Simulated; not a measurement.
# AlClFH5O2Si: two geometries relaxed, part 3 of 3

Aim: relax the geometries before and after the reaction (ligand exchange), and see whether they are two minima and how far apart in energy. Meant to form: Al1–O9, H11–F2; to break: Al1–F2, H11–O9. The start is a guess near the saddle point, from which both ends are pulled out.

RKS B3LYP/def2-SVP. Earlier steps stand in the parts before.

### Step 5. A restrained relaxation towards end B

Springs on the bonds that form and break draw the guess towards this end; the thresholds are loose.

Input file input.yaml:

```yaml
crystal:
  periodic: [false, false, false]
  atoms:
    - { symbol: Al, position_ang: [0.0, 0.0, 0.0] }
    - { symbol: F, position_ang: [0.0, 0.0, 2.04] }
    - { symbol: O, position_ang: [1.5415, 0.0, -0.89] }
    - { symbol: Si, position_ang: [2.3874, -1.376, -1.352] }
    - { symbol: H, position_ang: [1.4599, -2.3514, -1.9176] }
    - { symbol: H, position_ang: [3.3882, -1.0195, -2.3535] }
    - { symbol: H, position_ang: [3.0504, -1.9546, -0.187] }
    - { symbol: Cl, position_ang: [-1.9312, 0.0, -1.115] }
    - { symbol: O, position_ang: [-0.2602, 1.9567, 0.6559] }
    - { symbol: H, position_ang: [-1.1988, 2.262, 0.4419] }
    - { symbol: H, position_ang: [-0.1574, 1.184, 1.752] }
basis:
  gaussian: { orbitals: def2-SVP }
hamiltonian:
  xc: b3lyp
relax:
  f_tol: 0.15
  max_steps: 25
  restrain:
    - { distance: [0, 8], at: 1.78, k: 30.0 }
    - { distance: [10, 1], at: 0.92, k: 30.0 }
    - { distance: [0, 1], at: 2.89, k: 30.0 }
    - { distance: [10, 8], at: 2.21, k: 30.0 }
```

Command:

```bash
$ dft run input.yaml --threads 4 --pin off --max-ram 5120MiB --backend cpu --events-out ev --progress --plain --runs-dir out
```

The program printed:

```text
Warning: RAYON_NUM_THREADS=4 ignored (pool sized by the plan → 4); use --threads N
The last accepted step is kept in <dir> (removed where the run ends without a failure and the disk answers)
Engine: dft, x86_64-unknown-linux-gnu
Functional definition: B3LYP
  parameter a0 = 0.2
  parameter ax = 0.72
  parameter ac = 0.81
  exchange = (1 - a0 - ax)*slater_x + ax*b88_x + a0*exact_x
  correlation = (1 - ac)*vwn_rpa_c + ac*lyp_c
1201 factors; integrals over basis functions are off by at most 3.9e-4 eV
mean field evaluation 1: about -33872.5086 eV, gradient 7.5e1 eV
mean field evaluation 2: about -33831.5182 eV, gradient 1.6e2 eV
mean field evaluation 4: about -33882.4004 eV, gradient 1.0e1 eV
mean field evaluation 8: about -33882.5810 eV, gradient 5.5e-1 eV
mean field evaluation 16: about -33882.5817 eV, gradient 2.7e-5 eV
mean field -33882.58169826 eV, -1245.1619109724 hartree, gradient 2.7e-5 eV, S^2 0.000000; 0 other end points of the search recorded, 0 dependent functions left out
the calculation of the forces begins
reference -33882.58199629 eV, -1245.1619219245 hartree; 37, 37 occupied and 84, 84 virtual orbitals, 1201 factors
relax step   1: F+E_penalty+E_count = -33882.58169826 eV  Δ(F+E_penalty+E_count) = +0.000e0 eV  max|allowed force component| = 3.644e0 eV/Å  E_restraint = 24.83980394 eV  max|allowed force component, restraints' pulls added| = 2.302e1 eV/Å  Δτ_max = 0.0000 Å  (29 SCF iters, accepted)
  distance Al 0 - O 8 = 2.0800 Å
  distance H 10 - F 1 = 1.2286 Å
  distance Al 0 - F 1 = 2.0400 Å
  distance H 10 - O 8 = 1.3450 Å
these checks for a lower state are left out or cut short: starts, cluster_reference, orbital_swaps, neighbouring_geometries, increment
1201 factors; integrals over basis functions are off by at most 5.0e-4 eV
mean field -33882.51032235 eV, -1245.1592879561 hartree, gradient 7.7e-6 eV, S^2 0.000000; 0 other end points of the search recorded, 0 dependent functions left out
the calculation of the forces begins
reference -33882.51062038 eV, -1245.1592989084 hartree; 37, 37 occupied and 84, 84 virtual orbitals, 1201 factors
relax step   2: F+E_penalty+E_count = -33882.51032235 eV  Δ(F+E_penalty+E_count) = +7.138e-2 eV  max|allowed force component| = 3.838e0 eV/Å  E_restraint = 9.65094145 eV  max|allowed force component, restraints' pulls added| = 1.517e1 eV/Å  Δτ_max = 0.1949 Å  (35 SCF iters, accepted)
  distance Al 0 - O 8 = 1.9526 Å
  distance H 10 - F 1 = 1.0879 Å
  distance Al 0 - F 1 = 2.3564 Å
  distance H 10 - O 8 = 1.6616 Å
these checks for a lower state are left out or cut short: starts, cluster_reference, orbital_swaps, neighbouring_geometries, increment
1201 factors; integrals over basis functions are off by at most 4.7e-4 eV
mean field evaluation 32: about -33882.8212 eV, gradient 9.7e-5 eV
mean field -33882.82124484 eV, -1245.1707141467 hartree, gradient 7.8e-6 eV, S^2 0.000000; 0 other end points of the search recorded, 0 dependent functions left out
the calculation of the forces begins
reference -33882.82154227 eV, -1245.1707250772 hartree; 37, 37 occupied and 84, 84 virtual orbitals, 1201 factors
relax step   3: F+E_penalty+E_count = -33882.82124484 eV  Δ(F+E_penalty+E_count) = -3.109e-1 eV  max|allowed force component| = 3.414e0 eV/Å  E_restraint = 1.94898860 eV  max|allowed force component, restraints' pulls added| = 7.067e0 eV/Å  Δτ_max = 0.1947 Å  (35 SCF iters, accepted)
  distance Al 0 - O 8 = 1.8403 Å
  distance H 10 - F 1 = 0.9391 Å
  distance Al 0 - F 1 = 2.6281 Å
  distance H 10 - O 8 = 1.9705 Å
these checks for a lower state are left out or cut short: starts, cluster_reference, orbital_swaps, neighbouring_geometries, increment
1201 factors; integrals over basis functions are off by at most 3.9e-4 eV
mean field -33883.10152948 eV, -1245.1810144173 hartree, gradient 1.7e-5 eV, S^2 0.000000; 0 other end points of the search recorded, 0 dependent functions left out
the calculation of the forces begins
reference -33883.10182748 eV, -1245.1810253686 hartree; 37, 37 occupied and 84, 84 virtual orbitals, 1201 factors
relax step   4: F+E_penalty+E_count = -33883.10152948 eV  Δ(F+E_penalty+E_count) = -2.803e-1 eV  max|allowed force component| = 1.609e0 eV/Å  E_restraint = 0.04936718 eV  max|allowed force component, restraints' pulls added| = 1.188e0 eV/Å  Δτ_max = 0.1945 Å  (29 SCF iters, accepted)
  distance Al 0 - O 8 = 1.7518 Å
  distance H 10 - F 1 = 0.9192 Å
  distance Al 0 - F 1 = 2.8555 Å
  distance H 10 - O 8 = 2.1739 Å
these checks for a lower state are left out or cut short: starts, cluster_reference, orbital_swaps, neighbouring_geometries, increment
1201 factors; integrals over basis functions are off by at most 3.8e-4 eV
mean field -33883.23135448 eV, -1245.1857853979 hartree, gradient 1.4e-5 eV, S^2 0.000000; 0 other end points of the search recorded, 0 dependent functions left out
the calculation of the forces begins
reference -33883.23165180 eV, -1245.1857963245 hartree; 37, 37 occupied and 84, 84 virtual orbitals, 1201 factors
relax step   5: F+E_penalty+E_count = -33883.23135448 eV  Δ(F+E_penalty+E_count) = -1.298e-1 eV  max|allowed force component| = 1.399e0 eV/Å  E_restraint = 0.02317666 eV  max|allowed force component, restraints' pulls added| = 9.712e-1 eV/Å  Δτ_max = 0.1999 Å  (29 SCF iters, accepted)
  distance Al 0 - O 8 = 1.7589 Å
  distance H 10 - F 1 = 0.9332 Å
  distance Al 0 - F 1 = 2.8694 Å
  distance H 10 - O 8 = 2.1876 Å
these checks for a lower state are left out or cut short: starts, cluster_reference, orbital_swaps, neighbouring_geometries, increment
1201 factors; integrals over basis functions are off by at most 3.8e-4 eV
mean field -33883.26308961 eV, -1245.1869516424 hartree, gradient 1.7e-5 eV, S^2 0.000000; 0 other end points of the search recorded, 0 dependent functions left out
the calculation of the forces begins
reference -33883.26338585 eV, -1245.1869625293 hartree; 37, 37 occupied and 84, 84 virtual orbitals, 1201 factors
relax step   6: F+E_penalty+E_count = -33883.26308961 eV  Δ(F+E_penalty+E_count) = -3.174e-2 eV  max|allowed force component| = 9.292e-1 eV/Å  E_restraint = 0.03103744 eV  max|allowed force component, restraints' pulls added| = 1.261e0 eV/Å  Δτ_max = 0.1924 Å  (29 SCF iters, accepted)
  distance Al 0 - O 8 = 1.7547 Å
  distance H 10 - F 1 = 0.9420 Å
  distance Al 0 - F 1 = 2.9065 Å
  distance H 10 - O 8 = 2.2360 Å
these checks for a lower state are left out or cut short: starts, cluster_reference, orbital_swaps, neighbouring_geometries, increment
1201 factors; integrals over basis functions are off by at most 3.8e-4 eV
mean field -33883.35963240 eV, -1245.1904995247 hartree, gradient 1.3e-5 eV, S^2 0.000000; 0 other end points of the search recorded, 0 dependent functions left out
the calculation of the forces begins
reference -33883.35992958 eV, -1245.1905104460 hartree; 37, 37 occupied and 84, 84 virtual orbitals, 1201 factors
relax step   7: F+E_penalty+E_count = -33883.35963240 eV  Δ(F+E_penalty+E_count) = -9.654e-2 eV  max|allowed force component| = 8.512e-1 eV/Å  E_restraint = 0.01922743 eV  max|allowed force component, restraints' pulls added| = 1.435e-1 eV/Å  Δτ_max = 0.1996 Å  (29 SCF iters, accepted)
  distance Al 0 - O 8 = 1.7485 Å
  distance H 10 - F 1 = 0.9301 Å
  distance Al 0 - F 1 = 2.8777 Å
  distance H 10 - O 8 = 2.2040 Å
1201 factors; integrals over basis functions are off by at most 3.8e-4 eV
mean field evaluation 64: about -33883.3596 eV, gradient 1.3e-5 eV
mean field -33883.35963240 eV, -1245.1904995247 hartree, gradient 1.3e-5 eV, S^2 0.000000; 1 other end points of the search recorded, 0 dependent functions left out
the calculation of the forces begins
reference -33883.35992958 eV, -1245.1905104460 hartree; 37, 37 occupied and 84, 84 virtual orbitals, 1201 factors
Total energy: -33883.35992958 eV, -1245.1905104460 hartree
Atom 0 at    -0.107300     0.542176    -0.502455 Å, force    -0.053544     0.601237     0.820342 eV/Å
Atom 1 at    -0.065821    -0.098991     2.302632 Å, force     0.002581    -0.162152    -0.338514 eV/Å
Atom 2 at     1.421581    -0.054863    -0.880621 Å, force    -0.008359    -0.143496    -0.049789 eV/Å
Atom 3 at     2.342649    -1.369259    -1.319243 Å, force     0.025389     0.062826     0.010179 eV/Å
Atom 4 at     1.460691    -2.429284    -1.893347 Å, force     0.049611    -0.018965    -0.008716 eV/Å
Atom 5 at     3.348375    -0.953731    -2.338074 Å, force    -0.017253    -0.007831     0.008286 eV/Å
Atom 6 at     3.050492    -1.914069    -0.124717 Å, force    -0.003766     0.003124    -0.021298 eV/Å
Atom 7 at    -1.889539    -0.352586    -1.141906 Å, force    -0.033541    -0.019970    -0.086558 eV/Å
Atom 8 at    -0.217370     2.041901     0.389692 Å, force     0.080606    -0.851163    -0.269630 eV/Å
Atom 9 at    -1.082823     2.467264     0.372318 Å, force    -0.010884     0.103550     0.097345 eV/Å
Atom 10 at     0.018866     0.822641     2.210421 Å, force    -0.030842     0.432841    -0.161648 eV/Å
Dipole moment:    -0.105734     0.330336    -0.032386 e Å
```

It took 31 s on 4 threads of Intel Xeon Platinum 8259CL at 2.50GHz (Skylake/Cascade Lake), shared host; peak memory 0.33 GiB.

Step by step:

```
step  energy from step 1 (eV)  largest force component (eV/Å)
   1                   0.0000                          3.6442
   2                   0.0714                          3.8380
   3                  -0.2395                          3.4145
   4                  -0.5198                          1.6089
   5                  -0.6497                          1.3993
   6                  -0.6814                          0.9292
   7                  -0.7779                          0.8512
```

Step 1 is the start. Energies and forces in the table leave out the springs, which the log lists apart; the run stops on the force with the springs' pull added.

After: Bond lengths: Al1–O3 1.684 Å, O3–Si4 1.664 Å, Si4–H5 1.494 Å, Si4–H6 1.491 Å, Si4–H7 1.492 Å, Al1–Cl8 2.094 Å, Al1–O9 1.748 Å, O9–H10 0.964 Å, F2–H11 0.930 Å. Angles: Al1–O3–Si4 147.3°, O3–Al1–Cl8 123.5°, O3–Al1–O9 118.4°, Cl8–Al1–O9 117.9°, O3–Si4–H5 109.6°, O3–Si4–H6 109.5°, O3–Si4–H7 109.9°, H5–Si4–H6 109.5°, H5–Si4–H7 109.2°, H6–Si4–H7 109.2°, Al1–O9–H10 115.2°.

Pairs that crossed the distance rule for bonds on the way: came closer F2–H11; moved apart Al1–F2.

### Step 6. End point B

It starts where the restrained run ended.

Input file input.yaml:

```yaml
crystal:
  periodic: [false, false, false]
  atoms:
    - { symbol: Al, position_ang: [-0.1073, 0.542176, -0.502455] }
    - { symbol: F, position_ang: [-0.065821, -0.098991, 2.302632] }
    - { symbol: O, position_ang: [1.421581, -0.054863, -0.880621] }
    - { symbol: Si, position_ang: [2.342649, -1.369259, -1.319243] }
    - { symbol: H, position_ang: [1.460691, -2.429284, -1.893347] }
    - { symbol: H, position_ang: [3.348375, -0.953731, -2.338074] }
    - { symbol: H, position_ang: [3.050492, -1.914069, -0.124717] }
    - { symbol: Cl, position_ang: [-1.889539, -0.352586, -1.141906] }
    - { symbol: O, position_ang: [-0.21737, 2.041901, 0.389692] }
    - { symbol: H, position_ang: [-1.082823, 2.467264, 0.372318] }
    - { symbol: H, position_ang: [0.018866, 0.822641, 2.210421] }
basis:
  gaussian: { orbitals: def2-SVP }
hamiltonian:
  xc: b3lyp
relax:
  f_tol: 0.03
  max_steps: 50
```

Command:

```bash
$ dft run input.yaml --threads 4 --pin off --max-ram 5120MiB --backend cpu --events-out ev --progress --plain --runs-dir out
```

The program printed, cut to the lines that bear on the results:

```text
Warning: RAYON_NUM_THREADS=4 ignored (pool sized by the plan → 4); use --threads N
[...]
[... 1 set-up line as earlier in the session ...]
[...]
1201 factors; integrals over basis functions are off by at most 3.9e-4 eV
[...]
mean field -33883.35963283 eV, -1245.1904995404 hartree, gradient 4.7e-5 eV, S^2 0.000000; 0 other end points of the search recorded, 0 dependent functions left out
[...]
relax step  19: F+E_penalty+E_count = -33884.85982463 eV  Δ(F+E_penalty+E_count) = -7.839e-3 eV  max|allowed force component| = 2.668e-1 eV/Å  Δτ_max = 0.0585 Å  (29 SCF iters, accepted)
[...]
relax step  23: F+E_penalty+E_count = -33884.86830646 eV  Δ(F+E_penalty+E_count) = +1.626e-4 eV  max|allowed force component| = 1.881e-1 eV/Å  Δτ_max = 0.0280 Å  (30 SCF iters, rejected (line search))
relax step  24: F+E_penalty+E_count = -33884.86937684 eV  Δ(F+E_penalty+E_count) = -9.078e-4 eV  max|allowed force component| = 5.664e-2 eV/Å  Δτ_max = 0.0136 Å  (29 SCF iters, accepted)
[...]
```

### Step 7. The output, continued: end point B relaxed

Output, continued, cut to the lines that bear on the results:

```text
mean field -33884.87122754 eV, -1245.2460496214 hartree, gradient 7.1e-6 eV, S^2 0.000000; 0 other end points of the search recorded, 0 dependent functions left out
[...]
reference -33884.87152943 eV, -1245.2460607158 hartree; 37, 37 occupied and 84, 84 virtual orbitals, 1203 factors
[...]
Atom 7 at    -2.094734     0.066987    -0.837423 Å, force    -0.000824     0.000243     0.000684 eV/Å
Atom 8 at    -0.014878     1.819733     0.575250 Å, force    -0.003736     0.003929     0.001973 eV/Å
Atom 9 at    -0.750950     2.324161     0.186848 Å, force     0.002929    -0.001480    -0.000180 eV/Å
Atom 10 at    -0.037590     1.967914     1.536949 Å, force     0.001414    -0.004605    -0.004030 eV/Å
Dipole moment:     0.048436     0.933426     0.230998 e Å
```

Wall time 2.1 min (4 threads of Intel Xeon Platinum 8259CL at 2.50GHz (Skylake/Cascade Lake), shared host); peak memory 0.33 GiB.

The steps of the relaxation, one in 2:

```
step  energy from step 1 (eV)  largest force component (eV/Å)
   1                   0.0000                          0.8512
   3                  -0.3864                          0.3833
   5                  -0.5488                          0.2782
   7                  -0.6336                          0.7443
   9                  -0.7303                          1.0582
  11                  -1.0495                          2.2450
  13                  -1.3086                          2.0921
 15x                  -1.3334                          2.2374
  17                  -1.4819                          0.4163
  19                  -1.5002                          0.2668
  21                  -1.5062                          0.0728
 23x                  -1.5087                          0.1881
  25                  -1.5116                          0.0965
  27                  -1.5140                          0.0562
  29                  -1.5145                          0.0433
  31                  -1.5146                          0.0080
```

Step 1 is the start. 4 steps were tried and not accepted (marked x).

After: Bond lengths: Al1–F2 1.679 Å, Al1–O3 1.693 Å, O3–Si4 1.645 Å, Si4–H5 1.493 Å, Si4–H6 1.494 Å, Si4–H7 1.494 Å, Al1–Cl8 2.129 Å, Al1–O9 1.971 Å, O9–H10 0.973 Å, O9–H11 0.973 Å. Angles (14 of 16 angles, heavy atoms first): F2–Al1–O3 118.1°, F2–Al1–Cl8 115.8°, F2–Al1–O9 92.9°, O3–Al1–Cl8 118.8°, O3–Al1–O9 107.3°, Cl8–Al1–O9 96.7°, Al1–O3–Si4 173.1°, O3–Si4–H5 110.9°, O3–Si4–H6 110.1°, O3–Si4–H7 110.7°, Al1–O9–H10 110.0°, Al1–O9–H11 108.1°, H5–Si4–H6 108.4°, H5–Si4–H7 108.4°.

Pairs that crossed the distance rule for bonds on the way: came closer Al1–F2, O9–H11; moved apart F2–H11.

### Step 8. What came out

This closing draws on all 3 parts.

| quantity | value |
| --- | --- |
| end A | 10 moves, 0.845 eV lower |
| end B | 26 moves, 1.515 eV lower |
| largest difference between the ends | 0.14 Å |
| end B relative to end A | -0.000 eV |

**Reading.** The two relaxations end at one structure, within 0.14 Å: no second minimum was found from this start, which doesn't rule one out.
